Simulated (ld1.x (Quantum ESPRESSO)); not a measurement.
**How the scale of all radii shapes a PAW potential for La**

Aim: generate and test one potential in full, then change the scale of all radii and see what happens to hardness, ghosts and transferability.

The numbers are computed with ld1.x (Quantum ESPRESSO) 7.5 (PBE, scalar-relativistic, spin-unpolarised reference atom).

## Step 1: Starting point

Typed settings, in words:

- element: lanthanum (La, Z = 57)
- type: PAW
- frozen core: [Kr] 4d10
- valence charge: 11
- reference configuration: 4f0 5s2 5p6 5d1 6s2 6p0
- partial waves: 5s (bound): rcut 2.90, rcutus 3.12 bohr; 6s (bound): rcut 2.90, rcutus 3.12 bohr; 5p (bound): rcut 2.84, rcutus 3.44 bohr; 6p (bound, empty): rcut 2.84, rcutus 3.44 bohr; 5d (bound): rcut 2.46, rcutus 3.44 bohr; 5d channel at 0.75 Ry: rcut 2.46, rcutus 3.44 bohr; 4f (bound, empty): rcut 1.58, rcutus 2.18 bohr; 4f channel at 0.9 Ry: rcut 1.58, rcutus 2.18 bohr
- local potential: all-electron potential smoothed inside 1.92 bohr (lloc = -2)
- core correction: not asked for
- augmentation charge: BESSEL, radius 1.42 bohr

## Step 2: Generation of the first potential

Input file La.in:

```
 &input
   title='La', zed=57., rel=1, dft='PBE', iswitch=3,
   config='[Xe] 4f0 5d1 6s2 6p0',
   nld=4, rlderiv=3.75, eminld=-5.0, emaxld=5.0, deld=0.02
 /
 &inputp
   pseudotype=3, lpaw=.true., tm=.true., lloc=-2, rcloc=1.92,
   nlcc=.false.,
   which_augfun='BESSEL', rmatch_augfun=1.42,
   file_pseudopw='La.UPF', file_wfcaegen='ae.wfc', file_wfcncgen='nc.wfc', file_beta='beta', file_chi='chi', file_wfcusgen='us.wfc'
 /
8
5S  1  0   2.00   0.00  2.90  3.12  0.0
6S  2  0   2.00   0.00  2.90  3.12  0.0
5P  2  1   6.00   0.00  2.84  3.44  0.0
6P  3  1   0.00   0.00  2.84  3.44  0.0
5D  3  2   1.00   0.00  2.46  3.44  0.0
5D  3  2   0.00   0.75  2.46  3.44  0.0
4F  4  3   0.00   0.00  1.58  2.18  0.0
4F  4  3   0.00   0.90  1.58  2.18  0.0
 &test
   configts(1)='4f0 5s2 5p6 5d1 6s2 6p0'
 /
```

Launch:

```console
ld1.x < La.in > La.out
```

Output in La.out (without the banner and most projector matrices):

```text
     Program LD1 v.7.5
     --------------------------- All-electron run ----------------------------

     La
     scalar relativistic calculation

     atomic number is 57.00
     dft =PBE   lsd =0 sic =0 latt =0  beta=0.20 tr2=1.0E-14
     Exchange-correlation= PBE
                           (   1   4   3   4   0   0   0)
     mesh =1253 r(mesh) = 100.17801 a.u. xmin = -7.00 dx = 0.01250
     1 Ry =  13.60569312 eV, c = 137.03599908

     n l     nl                  e(Ry)          e(Ha)          e(eV)
     1 0     1S 1( 2.00)     -2848.2624     -1424.1312    -38752.5841
     2 0     2S 1( 2.00)      -453.4136      -226.7068     -6169.0067
     2 1     2P 1( 6.00)      -406.3601      -203.1801     -5528.8112
     3 0     3S 1( 2.00)       -96.9800       -48.4900     -1319.4804
     3 1     3P 1( 6.00)       -81.9569       -40.9784     -1115.0800
     4 0     4S 1( 2.00)       -19.5843        -9.7922      -266.4581
     4 1     4P 1( 6.00)       -14.6996        -7.3498      -199.9978
     3 2     3D 1(10.00)       -60.3798       -30.1899      -821.5086
     5 0     5S 1( 2.00)        -2.8608        -1.4304       -38.9238
     5 1     5P 1( 6.00)        -1.6464        -0.8232       -22.4001
     4 2     4D 1(10.00)        -7.6327        -3.8164      -103.8486
     4 3     4F 1( 0.00)        -0.3194        -0.1597        -4.3451
     5 2     5D 1( 1.00)        -0.2271        -0.1136        -3.0902
     6 0     6S 1( 2.00)        -0.2704        -0.1352        -3.6794
     6 1     6P 1( 0.00)        -0.0994        -0.0497        -1.3518

     final scf error:  7.1E-15 reached in  24 iterations

     Etot =  -16986.577802 Ry,   -8493.288901 Ha, -231114.164786 eV

     Ekin =   17968.644727 Ry,    8984.322364 Ha,  244475.865997 eV
     Encl =  -41108.807198 Ry,  -20554.403599 Ha, -559313.815392 eV
     Eh   =    6559.768131 Ry,    3279.884065 Ha,   89250.192146 eV
     Exc  =    -406.183462 Ry,    -203.091731 Ha,   -5526.407536 eV

     normalization and overlap integrals

     s(1S/1S) =  1.000000  <r> =   0.0251  <r2> =    0.0009  r(max) =   0.0161
     s(2S/2S) =  1.000000  <r> =   0.1074  <r2> =    0.0136  r(max) =   0.0914
     s(2P/2P) =  1.000000  <r> =   0.0942  <r2> =    0.0108  r(max) =   0.0729
     s(3S/3S) =  1.000000  <r> =   0.2852  <r2> =    0.0929  r(max) =   0.2610
     s(3P/3P) =  1.000000  <r> =   0.2832  <r2> =    0.0930  r(max) =   0.2546
     s(4S/4S) =  1.000000  <r> =   0.6542  <r2> =    0.4827  r(max) =   0.6108
     s(4P/4P) =  1.000000  <r> =   0.6931  <r2> =    0.5459  r(max) =   0.6341
     s(3D/3D) =  1.000000  <r> =   0.2600  <r2> =    0.0797  r(max) =   0.2111
     s(5S/5S) =  1.000000  <r> =   1.5570  <r2> =    2.7222  r(max) =   1.4112
     s(5P/5P) =  1.000000  <r> =   1.8039  <r2> =    3.6867  r(max) =   1.5792
     s(4D/4D) =  1.000000  <r> =   0.7675  <r2> =    0.6831  r(max) =   0.6750
     s(4F/4F) =  1.000000  <r> =   1.1808  <r2> =    1.8762  r(max) =   0.7460
     s(5D/5D) =  1.000000  <r> =   3.0007  <r2> =   10.8668  r(max) =   2.2132
     s(6S/6S) =  1.000000  <r> =   4.4227  <r2> =   22.1303  r(max) =   3.8361
     s(6P/6P) =  1.000000  <r> =   5.9851  <r2> =   41.0268  r(max) =   4.9256

     ------------------------ End of All-electron run ------------------------

     --------------------- Generating PAW atomic setup --------------------

      Generating local potential from pseudized AE potential:
      Matching radius rcloc =   1.9200
      Enforcing V''(0)=0 (lloc=-2)

      Local pseudo, rcloc= 1.929 Estimated cut-off energy=     8.39 Ry

      Computing core charge for PAW:

       r > 1.14 : true rho core
       r < 1.14 : rho core = a sin(br)/r    a=  14.29  b=   2.38

      Integrated core pseudo-charge :   8.66
      Wfc-us  5S rcutus= 3.102  Estimated cut-off energy=     6.08 Ry
      Wfc-us  6S rcutus= 3.102  Estimated cut-off energy=    12.37 Ry
      Wfc-us  5P rcutus= 3.428  Estimated cut-off energy=     7.54 Ry
      Wfc-us  6P rcutus= 3.428  Estimated cut-off energy=    14.12 Ry
      Wfc-us  5D rcutus= 3.428  Estimated cut-off energy=     9.83 Ry
      Wfc-us  5D rcutus= 3.428  Estimated cut-off energy=    17.51 Ry
      Wfc-us  4F rcutus= 2.186  Estimated cut-off energy=    33.56 Ry
      Wfc-us  4F rcutus= 2.186  Estimated cut-off energy=    28.70 Ry

     Required augmentation: BESSEL   radius:    1.420000
     Suggested rho cutoff for augmentation:  75.71 Ry

     Estimated PAW energy = -457.874098 Ryd

     The PAW screened D coefficients
     1.04442     2.75810     0.00000     0.00000     0.00000     0.00000
     0.00000     0.00000
     2.75810     2.49490     0.00000     0.00000     0.00000     0.00000
     0.00000     0.00000
     0.00000     0.00000    -0.62474     0.86201     0.00000     0.00000
     0.00000     0.00000
     0.00000     0.00000     0.86201     0.83023     0.00000     0.00000
     0.00000     0.00000
     0.00000     0.00000     0.00000     0.00000     0.02307     0.23806
     0.00000     0.00000
     0.00000     0.00000     0.00000     0.00000     0.23806     0.10622
     0.00000     0.00000
     0.00000     0.00000     0.00000     0.00000     0.00000     0.00000
    -0.98408    -0.05444
     0.00000     0.00000     0.00000     0.00000     0.00000     0.00000
    -0.05444     0.24233

     The PAW descreened D coefficients (US)
     3.37283    -0.86306     0.00000     0.00000     0.00000     0.00000
     0.00000     0.00000
    -0.86306    -1.84314     0.00000     0.00000     0.00000     0.00000
     0.00000     0.00000
     0.00000     0.00000     4.98121    -1.56558     0.00000     0.00000
     0.00000     0.00000
     0.00000     0.00000    -1.56558    -3.09158     0.00000     0.00000
     0.00000     0.00000
     0.00000     0.00000     0.00000     0.00000     1.63351    -0.15060
     0.00000     0.00000
     0.00000     0.00000     0.00000     0.00000    -0.15060    -2.26363
     0.00000     0.00000
     0.00000     0.00000     0.00000     0.00000     0.00000     0.00000
     7.11582     4.40033
     0.00000     0.00000     0.00000     0.00000     0.00000     0.00000
     4.40033     2.58210

     ------------------- End of pseudopotential generation -------------------

     [... the all-electron block is printed once more ...]


     Computing logarithmic derivative in   3.76489
     Computing logarithmic derivative in   3.76489
     Computing the partial wave expansion
     R is outside the sphere for l=    0 j= 0.00
     R is outside the sphere for l=    0 j= 0.00
     R is outside the sphere for l=    1 j= 0.00
     R is outside the sphere for l=    1 j= 0.00
     R is outside the sphere for l=    2 j= 0.00
     R is outside the sphere for l=    2 j= 0.00
     R is outside the sphere for l=    3 j= 0.00
     R is outside the sphere for l=    3 j= 0.00

     ---------------------- Testing the pseudopotential ----------------------

     La
     scalar relativistic calculation

     atomic number is 57.00   valence charge is 11.00
     dft = SLA  PW   PBX  PBC   lsd =0 sic =0 latt =0  beta=0.20 tr2=1.0E-14
     mesh =1253 r(mesh) = 100.17801 xmin = -7.00 dx = 0.01250

     n l     nl             e AE (Ry)        e PS (Ry)    De AE-PS (Ry)
     4 3     4F   1( 0.00)       -0.31936       -0.31929       -0.00007
     1 0     5S   1( 2.00)       -2.86085       -2.86080       -0.00004
     2 1     5P   1( 6.00)       -1.64638       -1.64634       -0.00004
     3 2     5D   1( 1.00)       -0.22713       -0.22711       -0.00002
     2 0     6S   1( 2.00)       -0.27043       -0.27043       -0.00000
     3 1     6P   1( 0.00)       -0.09935       -0.09935        0.00000

     eps = 1.1E-15  iter =  9

     Etot =  -16986.577802 Ry,   -8493.288901 Ha, -231114.164786 eV
     Etotps =  -457.874083 Ry,    -228.937041 Ha,   -6229.694257 eV

     Ekin =     107.409244 Ry,      53.704622 Ha,    1461.377207 eV
     Encl =    -208.347538 Ry,    -104.173769 Ha,   -2834.712672 eV
     Ehrt =      49.247806 Ry,      24.623903 Ha,     670.050529 eV
     Ecxc =    -406.183593 Ry,    -203.091797 Ha,   -5526.409322 eV

     ---------------------- End of pseudopotential test ----------------------
```

It took 1.6 s on 1 thread, shared host. This counts the later configuration tests of the new file too.

Partial waves on a coarse radial grid (AE all-electron, PS pseudo):

| r (bohr) | 4f AE | 4f PS | 6p AE | 6p PS |
| --- | --- | --- | --- | --- |
| 0.172 | 0.1481 | 0.0005 | 0.0684 | 0.0270 |
| 0.344 | 0.5370 | 0.0076 | -0.0191 | 0.1034 |
| 0.516 | 0.8122 | 0.0344 | -0.1151 | 0.2166 |
| 0.688 | 0.9135 | 0.0927 | -0.0710 | 0.3479 |
| 0.860 | 0.9017 | 0.1840 | 0.0301 | 0.4761 |
| 1.032 | 0.8374 | 0.2953 | 0.1212 | 0.5806 |
| 1.204 | 0.7553 | 0.4022 | 0.1772 | 0.6453 |
| 1.376 | 0.6713 | 0.4792 | 0.1962 | 0.6609 |
| 1.548 | 0.5912 | 0.5099 | 0.1847 | 0.6256 |
| 1.720 | 0.5175 | 0.4946 | 0.1511 | 0.5455 |
| 1.892 | 0.4512 | 0.4485 | 0.1035 | 0.4323 |
| 2.064 | 0.3925 | 0.3926 | 0.0483 | 0.3010 |
| 2.236 | 0.3413 | 0.3413 | -0.0099 | 0.1667 |
| 2.408 | 0.2968 | 0.2968 | -0.0676 | 0.0423 |
| 2.580 | 0.2585 | 0.2585 | -0.1229 | -0.0640 |
| 2.752 | 0.2255 | 0.2255 | -0.1746 | -0.1489 |
| 2.924 | 0.1971 | 0.1971 | -0.2219 | -0.2138 |
| 3.096 | 0.1728 | 0.1728 | -0.2647 | -0.2633 |
| 3.268 | 0.1519 | 0.1519 | -0.3027 | -0.3027 |
| 3.440 | 0.1338 | 0.1338 | -0.3362 | -0.3362 |
| 3.612 | 0.1182 | 0.1182 | -0.3651 | -0.3651 |
| 3.784 | 0.1046 | 0.1046 | -0.3897 | -0.3897 |
| 3.956 | 0.0928 | 0.0928 | -0.4101 | -0.4101 |
| 4.128 | 0.0824 | 0.0824 | -0.4266 | -0.4266 |
| 4.300 | 0.0733 | 0.0733 | -0.4394 | -0.4394 |
| 4.472 | 0.0653 | 0.0653 | -0.4487 | -0.4487 |

## Step 3: Testing the new file in other configurations

Input file La.test.in:

```
 &input
   title='La', zed=57., rel=1, dft='PBE', iswitch=2,
   config='[Xe] 4f0 5d1 6s2 6p0'
 /
 &test
   file_pseudo='La.UPF', nconf=8,
   configts(1)='4f0 5s2 5p6 5d1 6s2 6p0',
   configts(2)='4f0 5s2 5p6 5d1 6s1 6p0',
   configts(3)='4f0 5s2 5p6 5d1 6s0 6p0',
   configts(4)='4f0 5s2 5p6 5d0 6s0 6p0',
   configts(5)='4f0 5s2 5p6 5d0 6s2 6p0',
   configts(6)='4f0 5s2 5p6 5d2 6s1 6p0',
   configts(7)='4f0 5s2 5p6 5d1 6s1 6p1',
   configts(8)='4f0 5s1 5p6 5d1 6s2 6p0'
 /
```

Launch:

```console
ld1.x < La.test.in > La.test.out
```

La.test.out, the pseudopotential blocks, each with the warnings that came before it:

```text
     ---------------------- Testing the pseudopotential ----------------------

     La
     scalar relativistic calculation

     atomic number is 57.00   valence charge is 11.00
     dft =SLA  PW   PBX  PBC   lsd =0 sic =0 latt =0  beta=0.20 tr2=1.0E-14
     mesh =1253 r(mesh) = 100.17801 xmin = -7.00 dx = 0.01250

     n l     nl             e AE (Ry)        e PS (Ry)    De AE-PS (Ry)
     4 3     4F   1( 0.00)       -0.31936       -0.31929       -0.00007
     1 0     5S   1( 2.00)       -2.86085       -2.86080       -0.00004
     2 1     5P   1( 6.00)       -1.64638       -1.64634       -0.00004
     3 2     5D   1( 1.00)       -0.22713       -0.22711       -0.00002
     2 0     6S   1( 2.00)       -0.27043       -0.27043       -0.00000
     3 1     6P   1( 0.00)       -0.09935       -0.09935        0.00000

     eps = 1.1E-15  iter =  9

     Etot =  -16986.577802 Ry,   -8493.288901 Ha, -231114.164785 eV
     Etotps =  -457.874083 Ry,    -228.937041 Ha,   -6229.694256 eV

     Ekin =     107.409244 Ry,      53.704622 Ha,    1461.377211 eV
     Encl =    -208.347539 Ry,    -104.173769 Ha,   -2834.712675 eV
     Ehrt =      49.247806 Ry,      24.623903 Ha,     670.050530 eV
     Ecxc =    -406.183593 Ry,    -203.091797 Ha,   -5526.409322 eV

     ---------------------- End of pseudopotential test ----------------------

     ---------------------- Testing the pseudopotential ----------------------

     La
     scalar relativistic calculation

     atomic number is 57.00   valence charge is 11.00
     dft =SLA  PW   PBX  PBC   lsd =0 sic =0 latt =0  beta=0.20 tr2=1.0E-14
     mesh =1253 r(mesh) = 100.17801 xmin = -7.00 dx = 0.01250

     n l     nl             e AE (Ry)        e PS (Ry)    De AE-PS (Ry)
     4 3     4F   1( 0.00)       -0.74720       -0.75937        0.01217  !
     1 0     5S   1( 2.00)       -3.28849       -3.29543        0.00694  !
     2 1     5P   1( 6.00)       -2.07272       -2.07897        0.00625  !
     3 2     5D   1( 1.00)       -0.62537       -0.62763        0.00225
     2 0     6S   1( 1.00)       -0.61322       -0.61291       -0.00031
     3 1     6P   1( 0.00)       -0.39689       -0.39514       -0.00175

     eps = 3.5E-15  iter = 17

     Etot =  -16986.139335 Ry,   -8493.069668 Ha, -231108.199143 eV
     Etotps =  -457.435732 Ry,    -228.717866 Ha,   -6223.730192 eV
     dEtot_ae =       0.438467 Ry
     dEtot_ps =       0.438351 Ry,   Delta E=       0.000116 Ry

     Ekin =     106.486198 Ry,      53.243099 Ha,    1448.818532 eV
     Encl =    -202.833808 Ry,    -101.416904 Ha,   -2759.694553 eV
     Ehrt =      44.786020 Ry,      22.393010 Ha,     609.344845 eV
     Ecxc =    -405.874142 Ry,    -202.937071 Ha,   -5522.199016 eV

     ---------------------- End of pseudopotential test ----------------------

     ---------------------- Testing the pseudopotential ----------------------

     La
     scalar relativistic calculation

     atomic number is 57.00   valence charge is 11.00
     dft =SLA  PW   PBX  PBC   lsd =0 sic =0 latt =0  beta=0.20 tr2=1.0E-14
     mesh =1253 r(mesh) = 100.17801 xmin = -7.00 dx = 0.01250

     n l     nl             e AE (Ry)        e PS (Ry)    De AE-PS (Ry)
     4 3     4F   1( 0.00)       -1.24715       -1.25543        0.00828  !
     1 0     5S   1( 2.00)       -3.78679       -3.79093        0.00414
     2 1     5P   1( 6.00)       -2.56638       -2.56965        0.00327
     3 2     5D   1( 1.00)       -1.08028       -1.08142        0.00114
     2 0     6S   1( 0.00)       -0.99383       -0.99401        0.00018
     3 1     6P   1( 0.00)       -0.73101       -0.73149        0.00048

     eps = 2.3E-15  iter = 13

     Etot =  -16985.339045 Ry,   -8492.669523 Ha, -231097.310637 eV
     Etotps =  -456.635483 Ry,    -228.317742 Ha,   -6212.842255 eV
     dEtot_ae =       1.238757 Ry
     dEtot_ps =       1.238599 Ry,   Delta E=       0.000158 Ry

     Ekin =     105.595920 Ry,      52.797960 Ha,    1436.705676 eV
     Encl =    -196.786687 Ry,     -98.393343 Ha,   -2677.419268 eV
     Ehrt =      40.131389 Ry,      20.065694 Ha,     546.015357 eV
     Ecxc =    -405.576105 Ry,    -202.788052 Ha,   -5518.144020 eV

     ---------------------- End of pseudopotential test ----------------------

     BEWARE! Errors in PS-KS equations
     Warning: n=1, l=0 expected 0 nodes, found 1
     Warning: n=2, l=0 expected 1 nodes, found 2
     Warning: n=2, l=1 expected 0 nodes, found 1
     ---------------------- Testing the pseudopotential ----------------------

     La
     scalar relativistic calculation

     atomic number is 57.00   valence charge is 11.00
     dft =SLA  PW   PBX  PBC   lsd =0 sic =0 latt =0  beta=0.20 tr2=1.0E-14
     mesh =1253 r(mesh) = 100.17801 xmin = -7.00 dx = 0.01250

     n l     nl             e AE (Ry)        e PS (Ry)    De AE-PS (Ry)
     4 3     4F   1( 0.00)       -2.00708       -2.00708        0.00000
     1 0     5S   1( 2.00)       -4.53228       -4.53228        0.00000
     2 1     5P   1( 6.00)       -3.28855       -3.28855        0.00000
     3 2     5D   1( 0.00)       -1.71652       -1.71652        0.00000
     2 0     6S   1( 0.00)       -1.49344       -1.49344        0.00000
     3 1     6P   1( 0.00)       -1.16590       -1.16590        0.00000

     eps = 1.4E-29  iter =  3

     Etot =  -16983.946252 Ry,   -8491.973126 Ha, -231078.360722 eV
     Etotps =  -423.012881 Ry,    -211.506440 Ha,   -5755.383440 eV
     dEtot_ae =       2.631550 Ry
     dEtot_ps =      34.861202 Ry,   Delta E=     -32.229652 Ry

     Ekin =     -28.795883 Ry,     -14.397942 Ha,    -391.787951 eV
     Encl =       0.000000 Ry,       0.000000 Ha,       0.000000 eV
     Ehrt =       0.000000 Ry,       0.000000 Ha,       0.000000 eV
     Ecxc =    -394.216997 Ry,    -197.108499 Ha,   -5363.595489 eV

     ---------------------- End of pseudopotential test ----------------------
```

5 tests gave no usable energy difference (4f0 5s2 5p6 5d0 6s0 6p0; 4f0 5s2 5p6 5d0 6s2 6p0; 4f0 5s2 5p6 5d2 6s1 6p0; 4f0 5s2 5p6 5d1 6s1 6p1; others); the test run stopped with "negative rho".

The tests as a table, with energies relative to 4f0 5s2 5p6 5d1 6s2 6p0.

| valence configuration | charge | ΔE all-electron (eV) | error AE − PS (meV) |
| --- | --- | --- | --- |
| 4f0 5s2 5p6 5d1 6s1 6p0 | +1 | 5.966 | +1.6 |
| 4f0 5s2 5p6 5d1 6s0 6p0 | +2 | 16.854 | +2.1 |

## Step 4: Scattering by logarithmic derivatives

Taken from the files of the generation run. The phase is arctan(r·u′/u) with u = r·R, unwrapped, with energies in Ry. A pole is an energy at which the radial function vanishes at the test radius. The pseudo phase is shifted by a multiple of π to meet the all-electron one at the reference energy. Levels narrower than the energy grid can be missing from the poles. Left out: p, d, where the overlap operator is not positive , so their phases aren't trusted. The last column is the largest difference on the grid between −1 and +1 Ry.

| channel | radius (bohr) | reference (Ry) | poles AE | poles PS | window around the reference with phases within 0.05 rad (Ry) | largest difference near zero (rad) |
| --- | --- | --- | --- | --- | --- | --- |
| s | 3.77 | -0.27 | -2.85, 1.05 | -2.85, 1.06, 3.66 | below 2.7 | 0.002 |
| f | 3.77 | -0.32 | -0.30, 2.02 | -0.30, 2.04 | below 3.1 | 0.003 |

Phases (rad) along the scan:

| E (Ry) | f AE | f PS | s AE | s PS |
| --- | --- | --- | --- | --- |
| -5.00 | 1.456 | 1.456 | 1.443 | 1.443 |
| -4.48 | 1.450 | 1.450 | 1.434 | 1.434 |
| -3.96 | 1.442 | 1.442 | 1.423 | 1.423 |
| -3.44 | 1.434 | 1.434 | 1.407 | 1.407 |
| -2.92 | 1.423 | 1.423 | 1.316 | 1.316 |
| -2.40 | 1.410 | 1.410 | -1.759 | -1.759 |
| -1.88 | 1.392 | 1.392 | -1.799 | -1.799 |
| -1.36 | 1.367 | 1.367 | -1.865 | -1.865 |
| -0.84 | 1.323 | 1.324 | -2.021 | -2.021 |
| -0.32 | -1.185 | -1.182 | -2.837 | -2.837 |
| 0.20 | -1.979 | -1.979 | -4.376 | -4.375 |
| 0.72 | -2.623 | -2.623 | -4.641 | -4.639 |
| 1.24 | -4.321 | -4.320 | -4.744 | -4.742 |
| 1.76 | -4.642 | -4.640 | -4.823 | -4.819 |
| 2.28 | -4.769 | -4.764 | -4.930 | -4.925 |
| 2.80 | -4.897 | -4.878 | -5.218 | -5.296 |
| 3.32 | -5.291 | -5.134 | -6.882 | -7.560 |
| 3.84 | -7.314 | -6.806 | -7.581 | -7.970 |
| 4.36 | -7.686 | -7.588 | -7.724 | -9.669 |
| 4.88 | -7.785 | -7.731 | -7.788 | -10.740 |

## Step 5: Cutoff and ghost test in a Bessel basis

A separate test, outside the generator: the pseudo-atom's Hamiltonian at the reference potential is diagonalised in spherical Bessel functions j_l(qr) that vanish at 20 bohr, with q² up to the cutoff.

No cutoffs are read. The overlap operator is not positive in p, d (lowest eigenvalue -0.316), so the test is not defined there. The ghost test is not conclusive.

(Continued in part 2 of 2.)
